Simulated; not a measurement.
This script makes vertical energies of changing the electron count of C2H5NSi, SMILES [SiH3]C1=CN1 with the program, Python API.

`c2h5nsi.py`
```python
"""Vertical ionisation energy and electron affinity of C2H5NSi."""

import dft as az


def energy_of(molecule, charge=0, unpaired=0):
    calc = molecule.calculation().basis(gaussian="def2-SVPD").functional("hf")
    if charge:
        calc = calc.charge(charge)
    if unpaired:
        calc = calc.spin("collinear", total=unpaired)
    report = calc.run().report
    if report["published_state_doubts"]:
        print("  doubts:", report["published_state_doubts"])
    return report["free_energy_ev"]

geometry = (
    az.Crystal.molecule()
    .atom("Si", (0.4092, 0.903, -0.9026))
    .atom("C", (-0.2522, -0.2577, 0.133))
    .atom("C", (-0.8844, -0.6827, 1.1843))
    .atom("N", (-0.2036, -1.587, 0.401))
    .atom("H", (1.7898, 0.696, -1.2681))
    .atom("H", (0.3004, 2.3124, -0.2945))
    .atom("H", (-0.3597, 1.028, -2.192))
    .atom("H", (-1.3197, -0.5171, 2.1141))
    .atom("H", (0.6087, -1.9412, 0.8077))
)

# total-energy differences at one geometry
parent = energy_of(geometry, 0, 0)
cation = energy_of(geometry, 1, 1)
print(f"E(N)   = {parent:.5f} eV")
print(f"E(N-1) = {cation:.5f} eV  (1 unpaired)")
print(f"vertical ionisation energy {cation - parent:.3f} eV")
anion = energy_of(geometry, -1, 1)
print(f"E(N+1) = {anion:.5f} eV  (1 unpaired)")
print(f"vertical electron affinity {parent - anion:.3f} eV" + ("" if anion < parent else " (unbound in this basis)"))
print(f"fundamental gap IP - EA = {cation + anion - 2 * parent:.3f} eV")
```

What does it cost to change the electron count at this fixed geometry?

At this unrelaxed geometry removing an electron costs 6.72 eV and an added one is unbound in this basis (by 1.27 eV).

The run itself:

```console
$ python c2h5nsi.py
E(N)   = -11474.04543 eV
E(N-1) = -11467.32945 eV  (1 unpaired)
vertical ionisation energy 6.716 eV
E(N+1) = -11472.78038 eV  (1 unpaired)
vertical electron affinity -1.265 eV (unbound in this basis)
fundamental gap IP - EA = 7.981 eV
```

Notes:
- Total energies depend on the basis set; only differences at equal settings carry meaning.
- The geometry is a force-field or estimated start, not a minimum of this method, and the basis set is short of its limit. All parts are taken at fixed geometry, without zero-point energy. At an unrelaxed start these energies can be a whole eV from those at the minimum, and a small affinity can change sign.
- Hartree-Fock leaves correlation out, so bond, atomisation and ionisation energies come out well too low.
- A negative electron affinity means that the anion is unbound here; its size hangs on the basis and tends to about zero as the basis grows, and so does its part in any gap built on it.
- Timing: 15 s on 1 thread of Arm Neoverse V1 (shared host), peak memory 0.43 GiB.
